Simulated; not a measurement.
# Lanthanum, bcc: r²SCAN0 after r²SCAN

How do the levels change when part of the exchange is made exact, and what does it cost? Spin polarisation is left out. The cell comes from an earlier r²SCAN relaxation. Exact exchange is dear, so the k-mesh is coarse, and r²SCAN is run on the same mesh for comparison.

Program: an electronic-structure code. Level of theory: DFT, plane waves (500 eV) with PBE-made PAW files, scalar-relativistic; functionals as named at each step. These are calculated values, not measurements.

**1. Starting point**

It takes space group Im-3m (No. 229, cubic). The conventional cell has a = 4.253 Å, b = 4.253 Å, c = 4.253 Å, α = 90.00°, β = 90.00°, γ = 90.00°. La (site symmetry m-3m) has 8 La at 3.68 Å as nearest neighbours.

Coordinates:

```cif
data_structure
_symmetry_space_group_name_H-M 'P 1'
_symmetry_Int_Tables_number 1
_cell_length_a 3.6830
_cell_length_b 3.6830
_cell_length_c 3.6830
_cell_angle_alpha 109.471
_cell_angle_beta 109.471
_cell_angle_gamma 109.471
_cell_volume 38.46
loop_
_atom_site_label
_atom_site_type_symbol
_atom_site_fract_x
_atom_site_fract_y
_atom_site_fract_z
_atom_site_occupancy
La1 La 0.00000 0.00000 0.00000 1
```

**2. r²SCAN on the coarse mesh**

The run with r²SCAN.

input.yaml reads:

```yaml
crystal:
  lattice:
    - [-2.1263822764, 2.1263822764, 2.1263822764]
    - [2.1263822764, -2.1263822764, 2.1263822764]
    - [2.1263822764, 2.1263822764, -2.1263822764]
  atoms:
    - { symbol: La, position: [0.0, 0.0, 0.0] }
hamiltonian:
  xc: r2scan
  pseudopotentials:
    kind: paw
    paw:
      La: "pseudopotentials/La.paw"
basis:
  ecutwfc: 500
  fft_grid_basis: typed
kpoints:
  mp_grid: { grid: [5, 5, 5], shift: [0, 0, 0] }
magnetization:
  spin_polarized: false
scf:
  occupations: { method: fermi_dirac, width: 0.1 }
```

Command:

```bash
dft run input.yaml --threads 4 --pin off --max-ram 8192MiB --backend cpu --events-out ev --progress --plain --runs-dir out
```

Log, shortened:

```text
Warning: RAYON_NUM_THREADS=4 ignored (pool sized by the plan → 4); use --threads N
[...]
Pseudopotentials: kind: paw
Pseudopotential: La, paw, valence charge 11, recommended cutoff 500 eV (meta_gga), <dir>
Functional definition: r2SCAN
[...]
Crystal: 1 atoms, lattice volume = 38.458 Å³
Basis set: ecut = 500 eV, 959 PW (Γ), exchange–correlation on 108×108×108 points (64 copies of the dense FFT grid, shifted against one another)
Bands: 10, of which v1, the nominal top of the filled ones, is band 6 counted from 1 (5 counted from 0)
Symmetry: 48 space group operations
Space group: Im-3m (ITA 229), of the structure as read, at distance tolerance 3.4e-5 Å
k-points: 10 of 125
[...]
SCF iter   1: F=—  HF=-6264.506542 eV  |F-HF|=—  |Δ(HF+E_count)|=         —  Δρ=8.71e-3  dr2=3.05e-2  dr2_τ=2.26e-3  ethr=1.77e-3  ⟨swp⟩=4.0  Hψ=503  notcnv=0
[...]
SCF iter   7: F=-6264.565545 eV  HF=-6264.565545 eV  |F-HF|=9.08e-9  |Δ(HF+E_count)|=   9.19e-7  Δρ=6.83e-6  dr2=1.75e-8  dr2_τ=1.81e-10  ethr=9.09e-10  ⟨swp⟩=1.0  Hψ=295  notcnv=0
[...]
SCF converged after 7 iterations
Free energy (F): -6264.565545 eV
[...]
E sigma→0 (E₀):  -6264.511920 eV
Entropy (-TS):   -0.107250 eV (-107.250 meV/atom)
Fermi energy:    10.722686 eV
[...]
```

Wall time 0.56 s (4 threads of Arm Neoverse V1, shared host); peak memory 0.33 GiB.

**3. r²SCAN0 on the coarse mesh**

The run with r²SCAN0.

Changes to input.yaml since step 2:

```diff
@@ -8,3 +8,3 @@
 hamiltonian:
-  xc: r2scan
+  xc: r2scan0
   pseudopotentials:
```

Command:

```bash
dft run input.yaml --threads 4 --pin off --max-ram 8192MiB --backend cpu --events-out ev --progress --plain --runs-dir out
```

Log, shortened:

```text
Warning: RAYON_NUM_THREADS=4 ignored (pool sized by the plan → 4); use --threads N
[...]
[... 2 set-up lines as earlier in the session ...]
Functional definition: r2SCAN0
[...]
Crystal: 1 atoms, lattice volume = 38.458 Å³
Basis set: ecut = 500 eV, 959 PW (Γ), exchange–correlation on 108×108×108 points (64 copies of the dense FFT grid, shifted against one another)
Bands: 10, of which v1, the nominal top of the filled ones, is band 6 counted from 1 (5 counted from 0)
[... 2 set-up lines as earlier in the session ...]
k-points: 10 of 125
[...]
SCF iter   1: F=—  HF=-6264.510088 eV  |F-HF|=—  |Δ(HF+E_count)|=         —  Δρ=8.80e-3  dr2=3.03e-2  dr2_τ=2.29e-3  ethr=1.77e-3  ⟨swp⟩=5.7  Hψ=508  notcnv=0
[...]
Frozen-core exchange: fock
[...]
hybrid outer 5: dexx = +2.044e-7 eV, tail = 6.69e-8 eV, Δε = 1.24e-3 eV (about 5.60e-4 eV left of the loop's levels)
hybrid SCF converged: 5 outer / 25 inner (+9 warm-up), last move |dexx| = 2.04e-7 eV, tail = 6.69e-8 eV
Stability not checked: this state was not tested for a lower state beside it, because the functional holds exact exchange (a hybrid, or Hartree-Fock), whose exchange loop this test does not read (fock_operator; see scf.lower_state_search)
Free energy (F): -6264.302145 eV
Frozen-core exchange: fock
[...]
E sigma→0 (E₀):  -6264.283466 eV
Entropy (-TS):   -0.037359 eV (-37.359 meV/atom)
Fermi energy:    10.927719 eV
[...]
--- Band table (eV; the first three rows and the last of 10) ---
  k-point 0: bands = ["-26.2213", "-7.7337", "-7.7337", "-7.7337", "6.3081", "13.1983", "13.1983", "13.1983"]
[...]
  guard bands above this table: 2 of the run's 10 bands. The solve was not asked for them (output.publish_guard_bands: true or output.eigenvalues: true publishes all)
```

It took 8.2 s on 4 threads of Arm Neoverse V1, shared host; peak memory 0.94 GiB.

**4. Side by side**

```csv
functional,gap on the mesh,Fermi energy (eV),SCF cycles,exchange loops,CPU time
r²SCAN,none (levels filled in part),10.723,7,-,1.4 s
r²SCAN0,none (levels filled in part),10.928,34,5,26 s
```

**5. Summary of results**

```
                             quantity                         value
                          r²SCAN: gap  none (levels filled in part)
                         r²SCAN0: gap  none (levels filled in part)
  r²SCAN0: SCF cycles, exchange loops                         34, 5
r²SCAN0: CPU time over that of r²SCAN                            19
            r²SCAN0: relative to dhcp                 +125 meV/atom
```

In words: Neither r²SCAN nor r²SCAN0 shows a clean gap on this mesh. The hybrid took 19 times as much CPU time as r²SCAN on the same settings. The exchange operator of r²SCAN0 was renewed in 5 outer loops. The dense-mesh value adds -49.9 meV/atom, the change that r²SCAN shows between the coarse mesh and its own dense run (not shown). Under r²SCAN0 it lies 125 meV/atom above dhcp (computed apart in the same way); on such meshes a few tens of meV are uncertain for metals. The total energies in the logs cannot be compared from one functional to another.
